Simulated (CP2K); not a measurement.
**[CH8NOSi2]− (SMILES CO[SiH2][N-][SiH3]) at GFN1-xTB**

What is the energy difference between two shapes of [CH8NOSi2]− at GFN1-xTB? 

The calculation is run with CP2K 2026.2.

3 further runs of the same task are left out: 3 set aside as unsound or not needed.

## Step 1: The system as given

[CH8NOSi2]− has 13 atoms, charge -1, and is taken as a singlet. As SMILES, `CO[SiH2][N-][SiH3]`. The coordinates come from a GFN2-xTB relaxation. This is one conformer, not always the lowest.

Bond lengths: C1–O2 1.373 Å, O2–Si3 1.672 Å, Si3–N4 1.666 Å, N4–Si5 1.669 Å, C1–H6 1.101 Å, C1–H7 1.099 Å, C1–H8 1.095 Å, Si3–H9 1.501 Å, Si3–H10 1.484 Å, Si5–H11 1.500 Å, Si5–H12 1.490 Å, Si5–H13 1.498 Å. Some angles: C1–O2–Si3 119.5°, O2–Si3–N4 110.9°, Si3–N4–Si5 137.9°, O2–C1–H6 111.4°, O2–C1–H7 109.3°, O2–C1–H8 111.1°, O2–Si3–H9 104.3°, O2–Si3–H10 95.2°, N4–Si3–H9 116.9°, N4–Si3–H10 121.7°.

## Step 2: Energy and forces at GFN1-xTB

molecule.xyz reads:

```xyz
13

C     -1.792890     1.289100     0.856780
O     -0.478670     1.677970     0.939590
Si     0.731800     0.555450     0.671720
N      0.405780    -0.359530    -0.681470
Si     1.074410    -1.656810    -1.490340
H     -2.089940     0.690400     1.732180
H     -2.433290     2.181530     0.817730
H     -1.969120     0.682790    -0.037980
H      0.851850    -0.179500     1.975480
H      1.839200     1.542390     0.697050
H      0.979990    -3.003820    -0.836150
H      0.356170    -1.826610    -2.784600
H      2.524720    -1.593350    -1.859990
```

run.inp reads:

```
&GLOBAL
    PROJECT_NAME run
    RUN_TYPE ENERGY_FORCE
    PRINT_LEVEL MEDIUM
&END GLOBAL

&FORCE_EVAL
    METHOD QS
    &DFT
        CHARGE -1
        &QS
            METHOD XTB
            EPS_DEFAULT 1.0E-10
            &XTB
                GFN_TYPE 1
                CHECK_ATOMIC_CHARGES F
            &END XTB
        &END QS
        &POISSON
            PERIODIC NONE
            POISSON_SOLVER ANALYTIC
        &END POISSON
        &SCF
            SCF_GUESS ATOMIC
            EPS_SCF 1.0E-06
            MAX_SCF 30
            &OT
                MINIMIZER DIIS
                PRECONDITIONER FULL_SINGLE_INVERSE
            &END OT
            &OUTER_SCF
                EPS_SCF 1.0E-06
                MAX_SCF 5
            &END OUTER_SCF
        &END SCF
        &PRINT
            &MOMENTS
                PERIODIC F
                REFERENCE COM
                MAX_MOMENT 1
            &END MOMENTS
            &MO_CUBES
                NLUMO 5
                NHOMO -1
                WRITE_CUBE F
            &END MO_CUBES
            &HIRSHFELD OFF
            &END HIRSHFELD
        &END PRINT
    &END DFT
    &SUBSYS
        &CELL
            ABC 21 21.2 20.8
            PERIODIC NONE
        &END CELL
        &TOPOLOGY
            COORD_FILE_NAME molecule.xyz
            COORD_FILE_FORMAT XYZ
            &CENTER_COORDINATES
            &END CENTER_COORDINATES
        &END TOPOLOGY
    &END SUBSYS
    &PRINT
        &FORCES ON
        &END FORCES
    &END PRINT
&END FORCE_EVAL
```

On the command line:

```bash
$ OMP_NUM_THREADS=1 cp2k.psmp -i run.inp > run.out 2>&1
```

What it wrote, cut to the lines that bear on the results:

```text
CP2K| version string:                                       CP2K version 2026.2
[...]
 GLOBAL| Method name                                                        CP2K
[...]
 GLOBAL| Run type                                                   ENERGY_FORCE
[...]
                             - Atoms:                                         13
[...]
                             - Spherical basis functions:                     46
[...]
 Number of electrons:                                                         32
[...]
     1 OT DIIS     0.80E-01    0.0     0.11949665       -18.1497944247 -1.81E+01
[...]
    16 OT DIIS     0.80E-01    0.0     0.00000074       -18.4082788555 -8.54E-11
  *** SCF run converged in    16 steps ***
[...]
 TB_DIPOLE| Moment [Debye]         -2.37267304       1.54023871       1.77845722
 TB_DIPOLE| Derivative [a.u.]       0.00000000       0.00000000       0.00000000
[...]
 ENERGY| Total FORCE_EVAL ( QS ) energy [hartree]            -18.408278855471565
 FORCES| Atomic forces [hartree/bohr]
 FORCES|   Atom     x               y               z               |f|
 FORCES|      1 -2.47385718E-02  2.37205307E-03  2.34185015E-03   2.49621280E-02
 FORCES|      2  1.90322684E-02 -3.23699200E-03  1.60835021E-03   1.93724585E-02
 FORCES|      3  1.51374391E-02  1.80454010E-02  2.32306545E-02   3.30823498E-02
 FORCES|      4  1.00833624E-02 -9.04159877E-03 -1.08298201E-03   1.35866683E-02
 FORCES|      5  2.21959314E-03 -1.49375491E-02 -1.43743871E-02   2.08489802E-02
 FORCES|      6 -2.58111058E-03  4.52735382E-04  2.00228877E-04   2.62815387E-03
 FORCES|      7 -4.33488449E-03  3.42807387E-04 -5.59147031E-04   4.38422009E-03
 FORCES|      8 -3.51987561E-03 -9.44649740E-04 -2.11683522E-03   4.21460304E-03
 FORCES|      9 -1.60855483E-03  3.52957634E-03 -1.14292250E-02   1.20694881E-02
 FORCES|     10 -3.66461560E-03 -8.48417017E-03 -3.96311189E-03   1.00556853E-02
 FORCES|     11 -2.81663039E-04  1.07005537E-02 -3.88697433E-03   1.13881409E-02
 FORCES|     12  5.00397608E-03  3.74706796E-04  7.56197520E-03   9.07544218E-03
 FORCES|     13 -1.07473633E-02  8.27126135E-04  2.46960371E-03   1.10584311E-02
[...]
```

Run time: 0.72 s. Hardware: 1 thread of Arm Neoverse N1, shared host; peak memory 0.15 GiB.

## Step 3: The distorted shape, same level

molecule.xyz reads:

```xyz
13

C     -1.882263     1.320975     0.812363
O     -0.494204     1.651351     0.959634
Si     0.722357     0.540458     0.688936
N      0.365350    -0.338705    -0.666816
Si     1.146175    -1.652911    -1.548781
H     -2.112191     0.722950     1.781550
H     -2.462640     2.186602     0.874533
H     -1.982273     0.714566    -0.038382
H      0.900589    -0.206413     1.999232
H      1.827247     1.548706     0.596141
H      0.960299    -2.971253    -0.884022
H      0.360316    -1.885959    -2.854227
H      2.549009    -1.653742    -1.905207
```

molecule.inp reads:

```
&GLOBAL
   PROJECT molecule
   RUN_TYPE ENERGY_FORCE
   PRINT_LEVEL MEDIUM
&END

&FORCE_EVAL
   METHOD Quickstep
   &DFT
      CHARGE -1
      &QS
         METHOD XTB
         EPS_DEFAULT 1.0E-10
         &XTB
            GFN_TYPE 1
            CHECK_ATOMIC_CHARGES F
         &END
      &END
      ! no periodic images
      &POISSON
         PERIODIC NONE
         POISSON_SOLVER ANALYTIC
      &END
      ! SCF settings
      &SCF
         SCF_GUESS ATOMIC
         EPS_SCF 1.0E-06
         MAX_SCF 30
         &OT
            MINIMIZER DIIS
            PRECONDITIONER FULL_SINGLE_INVERSE
         &END
         &OUTER_SCF
            EPS_SCF 1.0E-06
            MAX_SCF 5
         &END
      &END
      ! extra output
      &PRINT
         &MOMENTS
            PERIODIC F
            REFERENCE COM
            MAX_MOMENT 1
         &END
         &MO_CUBES
            NLUMO 5
            NHOMO -1
            WRITE_CUBE F
         &END
         &HIRSHFELD OFF
         &END
      &END
   &END
   ! atoms, cell and kinds
   &SUBSYS
      ! vacuum box
      &CELL
         ABC 21 21.2 20.9
         PERIODIC NONE
      &END
      &TOPOLOGY
         COORD_FILE_NAME molecule.xyz
         COORD_FILE_FORMAT XYZ
         &CENTER_COORDINATES
         &END
      &END
   &END
   &PRINT
      &FORCES ON
      &END
   &END
&END
```

On the command line:

```bash
$ OMP_NUM_THREADS=1 cp2k.psmp molecule.inp > molecule.out
```

What it wrote, cut to the lines that bear on the results:

```text
CP2K| version string:                                       CP2K version 2026.2
[...]
 GLOBAL| Method name                                                        CP2K
[...]
 GLOBAL| Run type                                                   ENERGY_FORCE
[...]
                             - Atoms:                                         13
[...]
                             - Spherical basis functions:                     46
[...]
 Number of electrons:                                                         32
[...]
     1 OT DIIS     0.80E-01    0.0     0.12462922       -18.1065804443 -1.81E+01
[...]
    16 OT DIIS     0.80E-01    0.0     0.00000060       -18.3940429877 -5.62E-11
  *** SCF run converged in    16 steps ***
[...]
 TB_DIPOLE| Moment [Debye]         -2.39717282       1.42843841       1.50802034
 TB_DIPOLE| Derivative [a.u.]       0.00000000       0.00000000       0.00000000
[...]
 ENERGY| Total FORCE_EVAL ( QS ) energy [hartree]            -18.394042987716993
 FORCES| Atomic forces [hartree/bohr]
 FORCES|   Atom     x               y               z               |f|
 FORCES|      1  3.92365640E-02 -2.44808223E-02  6.95279084E-02   8.35041835E-02
 FORCES|      2 -1.13449503E-02 -2.78912645E-03 -4.76877844E-03   1.26185725E-02
 FORCES|      3  1.68289848E-02  2.27831395E-02  2.29984060E-02   3.64857897E-02
 FORCES|      4  3.04270203E-02 -4.80051925E-02 -3.30820721E-02   6.57626457E-02
 FORCES|      5 -4.34252917E-02  1.24623883E-02  5.40681318E-03   4.55005573E-02
 FORCES|      6 -5.78945242E-03  9.29233973E-03 -2.91814069E-02   3.11676090E-02
 FORCES|      7 -2.09559939E-02  2.97689111E-02 -7.96665833E-03   3.72667331E-02
 FORCES|      8 -1.24794243E-02 -1.35131724E-02 -2.34353788E-02   2.97919257E-02
 FORCES|      9 -2.21868985E-03  7.59617344E-03 -1.49965324E-02   1.69564271E-02
 FORCES|     10 -6.68879442E-03 -1.10721149E-02  1.60915045E-03   1.30353774E-02
 FORCES|     11  2.36449598E-03  7.31298997E-03 -2.01958800E-03   7.94665963E-03
 FORCES|     12  1.25905579E-02  6.22042394E-03  1.63576781E-02   2.15589762E-02
 FORCES|     13  1.45497397E-03  4.42406270E-03 -4.49541099E-04   4.67882114E-03
[...]
```

Wall time 0.7 s (1 thread of Arm Neoverse N1, shared host); peak memory 0.15 GiB.

## Step 4: What came out

Level: GFN1-xTB.

```
                                 quantity          value
                first shape: total energy   -18.40828 Eh
                 first shape: HOMO energy       -5.62 eV
           first shape: dispersion energy  -11.91 kJ/mol
    first shape: largest force on an atom     1.701 eV/Å
            distorted shape: total energy   -18.39404 Eh
             distorted shape: HOMO energy       -5.44 eV
       distorted shape: dispersion energy  -11.78 kJ/mol
distorted shape: largest force on an atom     4.294 eV/Å
   energy change with the atoms displaced       0.387 eV
```

What this shows: With the atoms displaced the energy rises by 0.39 eV (37.4 kJ/mol). The first shape isn't relaxed at this level, so the change isn't measured from a minimum. The largest force (first shape) is 1.70 eV/Å: the shape isn't a stationary point for this species at this level.
